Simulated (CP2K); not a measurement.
# AM1 run of BSiH5SO2 (SMILES OB(O)S[SiH3])

What is the vertical ionisation energy of BSiH5SO2 at AM1? 

Program for the calculation: CP2K 2026.2.

## (1) Starting point

BSiH5SO2: 10 atoms, total charge 0, spin state singlet. As SMILES, `OB(O)S[SiH3]`. The coordinates come from a GFN2-xTB relaxation. This is one conformer, not always the lowest.

Bond lengths: O1–B2 1.349 Å, B2–O3 1.356 Å, B2–S4 1.806 Å, S4–Si5 2.155 Å, O1–H6 0.956 Å, O3–H7 0.959 Å, Si5–H8 1.456 Å, Si5–H9 1.456 Å, Si5–H10 1.456 Å. Some angles: O1–B2–O3 119.9°, O1–B2–S4 124.8°, O3–B2–S4 115.4°, B2–S4–Si5 96.5°, B2–O1–H6 117.5°, B2–O3–H7 116.0°, S4–Si5–H8 100.8°, S4–Si5–H9 108.6°, S4–Si5–H10 108.8°, H8–Si5–H9 112.4°.

## (2) A single-point energy at AM1

run.inp

```
&GLOBAL
   PROJECT_NAME run
   RUN_TYPE ENERGY
   PRINT_LEVEL MEDIUM
&END GLOBAL

&FORCE_EVAL
   METHOD Quickstep
   &DFT
      CHARGE 0
      MULTIPLICITY 1
      ! Quickstep
      &QS
         METHOD AM1
         EPS_DEFAULT 1.0E-10
         &SE
            &COULOMB
               CUTOFF [angstrom] 50
               RC_RANGE [angstrom] 0
            &END COULOMB
            &EXCHANGE
               CUTOFF [angstrom] 50
               RC_RANGE [angstrom] 0
            &END EXCHANGE
         &END SE
      &END QS
      &POISSON
         PERIODIC NONE
         POISSON_SOLVER ANALYTIC
      &END POISSON
      ! self-consistent field
      &SCF
         SCF_GUESS ATOMIC
         EPS_SCF 1.0E-07
         MAX_SCF 80
         ADDED_MOS 4
         &DIAGONALIZATION
            ALGORITHM STANDARD
         &END DIAGONALIZATION
         &MIXING
            METHOD DIRECT_P_MIXING
            ALPHA 0.4
         &END MIXING
      &END SCF
      &PRINT
         &MOMENTS
            PERIODIC F
            REFERENCE COM
            MAX_MOMENT 1
         &END MOMENTS
         &MO ON
            ENERGIES T
            OCCUPATION_NUMBERS T
            NDIGITS 6
            &EACH
               QS_SCF 0
            &END EACH
            ADD_LAST NUMERIC
         &END MO
         &HIRSHFELD OFF
         &END HIRSHFELD
      &END PRINT
   &END DFT
   &SUBSYS
      &CELL
         ABC [angstrom] 15.9 15.3 16.9
         PERIODIC NONE
      &END CELL
      &COORD
         O      6.780060     7.135055     6.180560
         B      7.461530     7.402485     7.313660
         O      8.565520     6.679675     7.624260
         S      7.017490     8.686075     8.503290
         Si     8.624450     8.301845     9.887470
         H      6.007720     7.665965     5.994020
         H      8.807080     5.993105     7.000090
         H      8.353330     9.306895    10.905980
         H      8.483530     6.944665    10.396100
         H      9.892280     8.527795     9.209070
      &END COORD
   &END SUBSYS
&END FORCE_EVAL
```

Command:

```bash
$ OMP_NUM_THREADS=1 cp2k.psmp -i run.inp > run.out 2>&1
```

The log of the run:

```text
CP2K| version string:                                       CP2K version 2026.2
[...]
 GLOBAL| Method name                                                        CP2K
[...]
 GLOBAL| Run type                                                         ENERGY
[...]
                             - Atoms:                                         10
[...]
                             - Spherical basis functions:                     25
[...]
 Number of electrons:                                                         30
[...]
     1 P_Mix/Diag. 0.40E+00    0.0     0.77951948       -32.6935351759 -3.27E+01
[...]
    22 DIIS/Diag.  0.41E-07    0.0     0.00000006       -38.9865298933 -5.68E-14
  *** SCF run converged in    22 steps ***
  Core-core repulsion energy [eV]:                           2061.08608208564283
  Core Hamiltonian energy [eV]:                             -1715.81576847508813
  Two-electron integral energy [eV]:                        -2812.29548754492907
  Electronic energy [eV]:                                   -3121.96351224755290
  Total energy [eV]:                                        -1060.87743016190984
  Atomic reference energy [eV]:                              1053.55872151842323
  Heat of formation [kcal/mol]:                              -168.77344411274288
[...]
 SE_DIPOLE| Moment [Debye]         -0.61295131       1.02969567       0.62082423
 SE_DIPOLE| Derivative [a.u.]       0.00000000       0.00000000       0.00000000
 ENERGY| Total FORCE_EVAL ( QS ) energy [hartree]            -38.986529893307967
[...]
```

Run time: 0.91 s. Hardware: 1 thread of Intel Xeon 6975P-C (Granite Rapids), shared host; peak memory 0.19 GiB.

## (3) The doublet cation, same level

job.inp

```
&GLOBAL
  PROJECT job
  RUN_TYPE ENERGY
  PRINT_LEVEL MEDIUM
&END

&FORCE_EVAL
  METHOD QS
  &DFT
    CHARGE 1
    MULTIPLICITY 2
    SPIN_POLARIZED T
    &QS
      METHOD AM1
      EPS_DEFAULT 1.0E-10
      &SE
        &COULOMB
          CUTOFF [angstrom] 50
          RC_RANGE [angstrom] 0
        &END
        &EXCHANGE
          CUTOFF [angstrom] 50
          RC_RANGE [angstrom] 0
        &END
      &END
    &END
    &POISSON
      PERIODIC NONE
      POISSON_SOLVER ANALYTIC
    &END
    &SCF
      SCF_GUESS ATOMIC
      EPS_SCF 1.0E-07
      MAX_SCF 150
      &DIAGONALIZATION
        ALGORITHM STANDARD
      &END
      &MIXING
        METHOD DIRECT_P_MIXING
        ALPHA 0.4
      &END
    &END
    &PRINT
      &MOMENTS
        PERIODIC F
        REFERENCE COM
        MAX_MOMENT 1
      &END
      &MO ON
        ENERGIES T
        OCCUPATION_NUMBERS T
        NDIGITS 6
        &EACH
          QS_SCF 0
        &END
        ADD_LAST NUMERIC
      &END
      &HIRSHFELD OFF
      &END
    &END
  &END
  &SUBSYS
    &CELL
      ABC 15.9 15.3 16.9
      PERIODIC NONE
    &END
    &COORD
      O      6.780060     7.135055     6.180560
      B      7.461530     7.402485     7.313660
      O      8.565520     6.679675     7.624260
      S      7.017490     8.686075     8.503290
      Si     8.624450     8.301845     9.887470
      H      6.007720     7.665965     5.994020
      H      8.807080     5.993105     7.000090
      H      8.353330     9.306895    10.905980
      H      8.483530     6.944665    10.396100
      H      9.892280     8.527795     9.209070
    &END
  &END
&END
```

Command:

```bash
$ OMP_NUM_THREADS=1 cp2k.psmp -i job.inp -o job.out
```

The log of the run:

```text
CP2K| version string:                                       CP2K version 2026.2
[...]
 GLOBAL| Method name                                                        CP2K
[...]
 GLOBAL| Run type                                                         ENERGY
[...]
                             - Atoms:                                         10
[...]
                             - Spherical basis functions:                     25
[...]
 Number of electrons:                                                         15
[...]
     1 P_Mix/Diag. 0.40E+00    0.0     0.38628755       -32.2281602661 -3.22E+01
[...]
    27 DIIS/Diag.  0.68E-07    0.0     0.00000007       -38.6425305300 -2.84E-13
  *** SCF run converged in    27 steps ***
  Core-core repulsion energy [eV]:                           2061.08608208564283
  Core Hamiltonian energy [eV]:                             -1673.45067279330715
  Two-electron integral energy [eV]:                        -2878.30428146790655
  Electronic energy [eV]:                                   -3112.60281352726042
  Total energy [eV]:                                        -1051.51673144161759
  Atomic reference energy [eV]:                              1053.55872151842323
  Heat of formation [kcal/mol]:                                47.08941356932890
[...]
 SE_DIPOLE| Moment [Debye]          1.00561441      -1.16376552      -0.40328971
 SE_DIPOLE| Derivative [a.u.]       0.00000000       0.00000000       0.00000000
 ENERGY| Total FORCE_EVAL ( QS ) energy [hartree]            -38.642530530040119
[...]
```

Wall time 0.89 s (1 thread of Intel Xeon 6975P-C (Granite Rapids), shared host); peak memory 0.19 GiB.

## (4) Outcome

Level: AM1.

| quantity | value |
| --- | --- |
| singlet BSiH5SO2: total energy | -38.98653 Eh |
| singlet BSiH5SO2: dipole moment | 1.35 D |
| singlet BSiH5SO2: HOMO energy | -9.71 eV |
| singlet BSiH5SO2: LUMO energy | -1.12 eV |
| singlet BSiH5SO2: HOMO–LUMO gap | 8.59 eV |
| singlet BSiH5SO2: heat of formation | -168.8 kcal/mol |
| doublet cation: total energy | -38.64253 Eh |
| doublet cation: HOMO energy (highest over α and β) | -16.55 eV |
| doublet cation: heat of formation | 47.1 kcal/mol |
| vertical ionisation energy (to the doublet cation) | 9.361 eV |

In words: Removing an electron at fixed nuclei costs 9.36 eV (903 kJ/mol). Mulliken charges (singlet BSiH5SO2) run from -0.33 on O1 to +0.74 on Si5.
